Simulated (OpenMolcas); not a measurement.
# Nd³⁺ among point charges: CASSCF levels and susceptibility

Aim: the splitting of the states of Nd³⁺ in the field of 7 point charges, its lowest levels with spin-orbit coupling and its magnetic susceptibility.

Program: OpenMolcas 26.06. Level of theory: state-averaged CASSCF, spin-orbit coupling by RASSI with atomic mean-field integrals. These are calculated values, not measurements, unless marked.

**1. Starting point**

- Species: Nd³⁺ (neodymium, Z = 60, 57 electrons)
- Basis: ANO-RCC-VDZP [7s6p4d2f1g], 68 functions
- Scalar Hamiltonian: DKH2, point nucleus
- Inactive shells: 1s 2s 2p 3s 3p 3d 4s 4p 4d 5s 5p
- Active space: 3 electrons in 7 orbitals (4f)
- Some configurations of this space: 4f3
- Orbitals: optimised for the highest spin of each parity, averaged over all roots

Outer shells as boxes (Hund's rule):

4f3
```
4f [↑ ][↑ ][↑ ][  ][  ][  ][  ]
```

The ion sits among 7 point charges of -0.5 e arranged as a pentagonal bipyramid (D5h), 2.67 Å from the ion, with the axial distance 2.964 Å.

The work runs as a chain of OpenMolcas steps in one folder; each step below is one input file. Labels, J, g values, rates, χT and fits are worked out afterwards by a script from the matrices that RASSI stores.

**2. One- and two-electron integrals**

a.inp

```
&GATEWAY
Coord
1

Nd 0.0 0.0 0.0
Basis=ANO-RCC-VDZP
Group=NoSym
NoMove
AngMom=0.0 0.0 0.0
AMFI
XField
7 Angstrom 0
2.670000 0.000000 0.000000 -0.500000
0.825075 2.539321 0.000000 -0.500000
-2.160075 1.569387 0.000000 -0.500000
-2.160075 -1.569387 0.000000 -0.500000
0.825075 -2.539321 0.000000 -0.500000
0.000000 0.000000 2.963700 -0.500000
0.000000 0.000000 -2.963700 -0.500000
&SEWARD
```

Launch:

```console
> OMP_NUM_THREADS=1 MOLCAS_MEM=2252 MOLCAS_PROJECT=a pymolcas a.inp > a.log
```

The log of the run:

```text
Basis set label: ND.ANO-RCC...7S6P4D2F1G.

      Electronic valence basis set:
      ------------------
      Associated Effective Charge  60.000000 au
      Associated Actual Charge     60.000000 au
      Nuclear Model: Point charge

      Shell  nPrim  nBasis  Cartesian Spherical Contaminant
         s      25       7        X
         p      22       6        X
         d      15       4                 X
         f      11       2                 X
         g       4       1                 X
                  Relativistic Douglas-Kroll-Hess integrals:
                    - DKH order of Hamiltonian: 2
                    - DKH order of Properties : 0
                  Atomic mean-field integrals
```

**3. CASSCF: quartets, 35 roots**

a.inp

```
&RASSCF
FileOrb=start.orb
Symmetry=1
Spin=4
nActEl=3 0 0
Inactive=27
Ras2=7
CIRoot=35 35 1
SDav=35
CIMx=300
Iter=120 100
PrWF=0.3
OrbListing=Nothing
MaxOrb=0
>>> COPY $Project.JobIph JOB001
```

Launch:

```console
> OMP_NUM_THREADS=1 MOLCAS_MEM=2252 MOLCAS_PROJECT=a pymolcas a.inp > a.log
```

start.orb holds the contracted functions of the basis, ordered by shell, or the orbitals of the step before.

The log of the run, cut to the lines that bear on the results:

```text
[...]
      Number of active orbitals                  7
[...]
      Spin quantum number                      1.5
[...]
      Active orbitals                            7
[...]
      Number of CSFs                            35
      Number of root(s) required                35
[...]
      Convergence after  8 iterations
[...]
      Natural orbitals and occupation numbers for root  1
      sym 1:   0.277108   0.667482   0.162429   0.785960   0.162430   0.667482   0.277108
      Natural orbitals and occupation numbers for root  2
      sym 1:   0.035365   0.579119   0.385516   0.413369   0.586631   0.771829   0.228171
      Natural orbitals and occupation numbers for root  3
      sym 1:   0.586631   0.579119   0.228171   0.771829   0.035366   0.413369   0.385515
::    RASSCF root number  1 Total energy:  -9616.75769427
::    RASSCF root number  2 Total energy:  -9616.75765621
::    RASSCF root number  3 Total energy:  -9616.75765621
[...]
::    RASSCF root number 27 Total energy:  -9616.65257478
::    RASSCF root number 28 Total energy:  -9616.65253547
::    RASSCF root number 29 Total energy:  -9616.65253547
::    RASSCF root number 30 Total energy:  -9616.65244941
```

**4. CASSCF: doublets, 112 roots**

a.inp

```
&RASSCF
FileOrb=start.orb
Symmetry=1
Spin=2
nActEl=3 0 0
Inactive=27
Ras2=7
CIRoot=112 112 1
SDav=112
CIMx=300
Iter=120 100
PrWF=0.3
OrbListing=Nothing
MaxOrb=0
CIOnly
>>> COPY $Project.JobIph JOB002
```

Launch:

```console
> OMP_NUM_THREADS=1 MOLCAS_MEM=2252 MOLCAS_PROJECT=a pymolcas a.inp > a.log
```

The log of the run, cut to the lines that bear on the results:

```text
[...]
      Number of active orbitals                  7
[...]
      Spin quantum number                      0.5
[...]
      Active orbitals                            7
[...]
      Number of CSFs                           112
      Number of root(s) required               112
[...]
      Natural orbitals and occupation numbers for root  1
      sym 1:   0.390488   0.425682   0.454905   0.441766   0.454905   0.441766   0.390488
      Natural orbitals and occupation numbers for root  2
      sym 1:   0.390488   0.425682   0.454905   0.441767   0.454905   0.441767   0.390488
      Natural orbitals and occupation numbers for root  3
      sym 1:   0.434663   0.453803   0.400675   0.421718   0.400675   0.453803   0.434663
::    RASSCF root number  1 Total energy:  -9616.69186315
::    RASSCF root number  2 Total energy:  -9616.69186313
::    RASSCF root number  3 Total energy:  -9616.69180417
[...]
::    RASSCF root number 27 Total energy:  -9616.65866912
::    RASSCF root number 28 Total energy:  -9616.65838722
::    RASSCF root number 29 Total energy:  -9616.65838722
::    RASSCF root number 30 Total energy:  -9616.65808347
```

CIOnly: the orbitals of an earlier block are kept, and only the CI is solved.

**5. RASSI: spin-orbit coupling between the states**

a.inp

```
&RASSI
NrOfJobIphs=2 35 89
1 2 3 4 5 6 7 8 9 10 11 12 13 14 15 16 17 18 19 20 21 22 23 24 25 26 27
28 29 30 31 32 33 34 35
1 2 3 4 5 6 7 8 9 10 11 12 13 14 15 16 17 18 19 20 21 22 23 24 25 26 27
28 29 30 31 32 33 34 35 36 37 38 39 40 41 42 43 44 45 46 47 48 49 50 51
52 53 54 55 56 57 58 59 60 61 62 63 64 65 66 67 68 69 70 71 72 73 74 75
76 77 78 79 80 81 82 83 84 85 86 87 88 89
IphNames
JOB001
JOB002
EJob
SpinOrbit
DIPRint=1.0
SOCoupling=1000.0
Subsets=2
Property=9
'ANGMOM' 1 'ANGMOM' 2 'ANGMOM' 3 'MLTPL  1' 1 'MLTPL  1' 2 'MLTPL  1' 3
'AMFI' 1 'AMFI' 2 'AMFI' 3
SOProperty=3
'ANGMOM' 1 'ANGMOM' 2 'ANGMOM' 3
```

Launch:

```console
> OMP_NUM_THREADS=1 MOLCAS_MEM=2252 MOLCAS_PROJECT=a pymolcas a.inp > a.log
```

The log of the run, cut to the lines that bear on the results:

```text
SPIN-FREE ENERGIES:
  (Shifted by EMIN (a.u.) =      -9616.7576942683)
 SF State       Relative EMIN(au)   Rel lowest level(eV)    D:o, cm**(-1)      L_eff
     1             0.0000000000        0.0000000000              0.0000         6.0
     2             0.0000380543        0.0010355103              8.3520         6.0
     3             0.0000380543        0.0010355103              8.3520         6.0
     4             0.0001416578        0.0038547053             31.0903         6.0
     5             0.0001416578        0.0038547053             31.0903         6.0
     6             0.0002816235        0.0076633652             61.8092         6.0
     7             0.0002816235        0.0076633652             61.8092         6.0
     8             0.0004172832        0.0113548536             91.5831         6.0
     9             0.0004172832        0.0113548536             91.5831         6.0
    10             0.0005074678        0.0138089013            111.3763         6.0
[...]
Eigenvalues of complex Hamiltonian:
   -----------------------------------
  (Shifted by EMIN (a.u.) =      -9616.7576942683)
 SO State       Relative EMIN(au)   Rel lowest level(eV)    D:o, cm**(-1)     J-value
     1            -0.0169727792        0.0000000000              0.0000         4.5
     2            -0.0169727792        0.0000000000              0.0000         4.5
     3            -0.0168746330        0.0026706933             21.5406         4.3
     4            -0.0168746330        0.0026706933             21.5406         4.3
     5            -0.0167197480        0.0068853298             55.5339         3.8
     6            -0.0167197480        0.0068853298             55.5339         3.8
     7            -0.0165777673        0.0107488212             86.6951         3.1
     8            -0.0165777673        0.0107488212             86.6951         3.1
     9            -0.0165177531        0.0123818908             99.8667         1.7
    10            -0.0165177531        0.0123818908             99.8667         1.7
    11            -0.0078650331        0.2478343983           1998.9192         5.5
[...]
```

These steps: 58 s of run time, 1 thread of Intel Xeon Platinum 8488C (Sapphire Rapids), shared host.

States without spin-orbit coupling:

| state | degeneracy | E (cm-1) | free-ion L (%) |
| --- | --- | --- | --- |
| quartet | 1 | 0 | I (100) |
| quartet | 2 | 8 | I (100) |
| quartet | 2 | 31 | I (100) |
| quartet | 2 | 62 | I (100) |
| quartet | 2 | 92 | I (100) |
| quartet | 2 | 111 | I (100) |
| quartet | 2 | 116 | I (100) |
| doublet | 2 | 14448 | H (100) |
| doublet | 1 | 14461 | H (100) |
| doublet | 2 | 14465 | H (100) |
| doublet | 2 | 14474 | H (100) |
| doublet | 2 | 14478 | H (100) |
| doublet | 2 | 14482 | H (100) |
| quartet | 2 | 14577 | F (100) |
| quartet | 1 | 14691 | S (100) |
| quartet | 2 | 14711 | F (100) |
| quartet | 2 | 14749 | F (100) |
| quartet | 1 | 14759 | F (100) |
| doublet | 2 | 19150 | G (100) |
| doublet | 2 | 19220 | G (100) |
| doublet | 2 | 19266 | G (100) |
| doublet | 2 | 19291 | G (100) |
| doublet | 1 | 19298 | G (100) |
| doublet | 1 | 21639 | K (100) |

With spin-orbit coupling:

```json
{"E (cm-1)": "0.0", "Degeneracy": "2", "2S+1": "4", "J": "4.50", "abs mJ (%)": "1/2 (100)", "g": "0.75 3.65 3.65"}
{"E (cm-1)": "21.5", "Degeneracy": "2", "2S+1": "4", "J": "4.50", "abs mJ (%)": "3/2 (100)", "g": "0.00 0.00 2.23"}
{"E (cm-1)": "55.5", "Degeneracy": "2", "2S+1": "4", "J": "4.50", "abs mJ (%)": "5/2 (100)", "g": "0.00 0.00 3.69"}
{"E (cm-1)": "86.7", "Degeneracy": "2", "2S+1": "4", "J": "4.50", "abs mJ (%)": "7/2 (100)", "g": "0.00 0.00 5.14"}
{"E (cm-1)": "99.9", "Degeneracy": "2", "2S+1": "4", "J": "4.50", "abs mJ (%)": "9/2 (100)", "g": "0.00 0.00 6.58"}
{"E (cm-1)": "1999", "Degeneracy": "2", "2S+1": "4", "J": "5.50", "abs mJ (%)": "1/2 (100)", "g": "0.96 5.78 5.78"}
{"E (cm-1)": "2011", "Degeneracy": "2", "2S+1": "4", "J": "5.50", "abs mJ (%)": "3/2 (100)", "g": "0.00 0.00 2.89"}
{"E (cm-1)": "2033", "Degeneracy": "2", "2S+1": "4", "J": "5.50", "abs mJ (%)": "5/2 (100)", "g": "0.00 0.00 4.83"}
{"E (cm-1)": "2060", "Degeneracy": "2", "2S+1": "4", "J": "5.50", "abs mJ (%)": "7/2 (100)", "g": "0.00 0.00 6.77"}
{"E (cm-1)": "2083", "Degeneracy": "2", "2S+1": "4", "J": "5.50", "abs mJ (%)": "9/2 (100)", "g": "0.00 0.00 8.71"}
{"E (cm-1)": "2096", "Degeneracy": "2", "2S+1": "4", "J": "5.50", "abs mJ (%)": "11/2 (100)", "g": "0.00 0.00 10.63"}
{"E (cm-1)": "4153", "Degeneracy": "2", "2S+1": "4", "J": "6.50", "abs mJ (%)": "1/2 (100)", "g": "1.10 7.74 7.74"}
{"E (cm-1)": "4163", "Degeneracy": "2", "2S+1": "4", "J": "6.50", "abs mJ (%)": "3/2 (100)", "g": "0.00 0.00 3.31"}
{"E (cm-1)": "4181", "Degeneracy": "2", "2S+1": "4", "J": "6.50", "abs mJ (%)": "5/2 (100)", "g": "0.00 0.00 5.52"}
{"E (cm-1)": "4204", "Degeneracy": "2", "2S+1": "4", "J": "6.50", "abs mJ (%)": "7/2 (100)", "g": "0.00 0.00 7.74"}
{"E (cm-1)": "4228", "Degeneracy": "2", "2S+1": "4", "J": "6.50", "abs mJ (%)": "9/2 (100)", "g": "0.00 0.00 9.97"}
{"E (cm-1)": "4247", "Degeneracy": "2", "2S+1": "4", "J": "6.50", "abs mJ (%)": "11/2 (100)", "g": "0.00 0.00 12.19"}
{"E (cm-1)": "4256", "Degeneracy": "2", "2S+1": "4", "J": "6.50", "abs mJ (%)": "13/2 (100)", "g": "0.00 0.00 14.40"}
{"E (cm-1)": "6417", "Degeneracy": "2", "2S+1": "4", "J": "7.50", "abs mJ (%)": "1/2 (100)", "g": "1.19 9.59 9.59"}
{"E (cm-1)": "6427", "Degeneracy": "2", "2S+1": "4", "J": "7.50", "abs mJ (%)": "3/2 (100)", "g": "0.00 0.00 3.58"}
{"E (cm-1)": "6445", "Degeneracy": "2", "2S+1": "4", "J": "7.50", "abs mJ (%)": "5/2 (100)", "g": "0.00 0.00 5.97"}
{"E (cm-1)": "6467", "Degeneracy": "2", "2S+1": "4", "J": "7.50", "abs mJ (%)": "7/2 (100)", "g": "0.00 0.00 8.37"}
{"E (cm-1)": "6491", "Degeneracy": "2", "2S+1": "4", "J": "7.50", "abs mJ (%)": "9/2 (100)", "g": "0.00 0.00 10.78"}
{"E (cm-1)": "6512", "Degeneracy": "2", "2S+1": "4", "J": "7.50", "abs mJ (%)": "11/2 (100)", "g": "0.00 0.00 13.18"}
```

The table of states holds 24 of 69 computed; the rest, higher up, is left out. Principal g values are given for doublets only; a zero marks a field direction without first-order Zeeman splitting.

Powder χT (cm³ K/mol): 0.95 at 2 K, 1.11 at 5 K, 1.30 at 10 K, 1.48 at 20 K, 1.61 at 50 K, 1.66 at 100 K, 1.67 at 150 K, 1.68 at 200 K, 1.69 at 250 K, 1.70 at 300 K.

Stevens parameters of the J = 9/2 multiplet, 100 cm⁻¹ wide (cm⁻¹): B20 = 1.648e+00, B40 = -8.235e-03, B60 = 1.836e-05.

**6. Outcome**

| quantity | value |
| --- | --- |
| method | CASSCF |
| spin-free ground state | quartet, 1-fold in its orbital part |
| first state of the same spin within the active space | quartet at 8.35 cm⁻¹ |
| lowest level | 2-fold, g = 0.75, 3.65, 3.65 |
| next level | 21.5 cm⁻¹ |
| χT at 300 K | 1.70 cm³ K/mol |
| effective moment at 300 K | 3.69 μB |

In words: The spin-free ground state (quartet) comes to 100 % from free-ion I terms and keeps the highest spin of the shell. The doublets rest on orbitals optimised for another spin in at least one step, which raises them against the optimised states. Not all states of the active space went into the spin-orbit step. High states of lower spin are left out of the spin-orbit mixing, and CASSCF puts spin-flip levels too high. This is an electrostatic model: the charges have no orbitals.
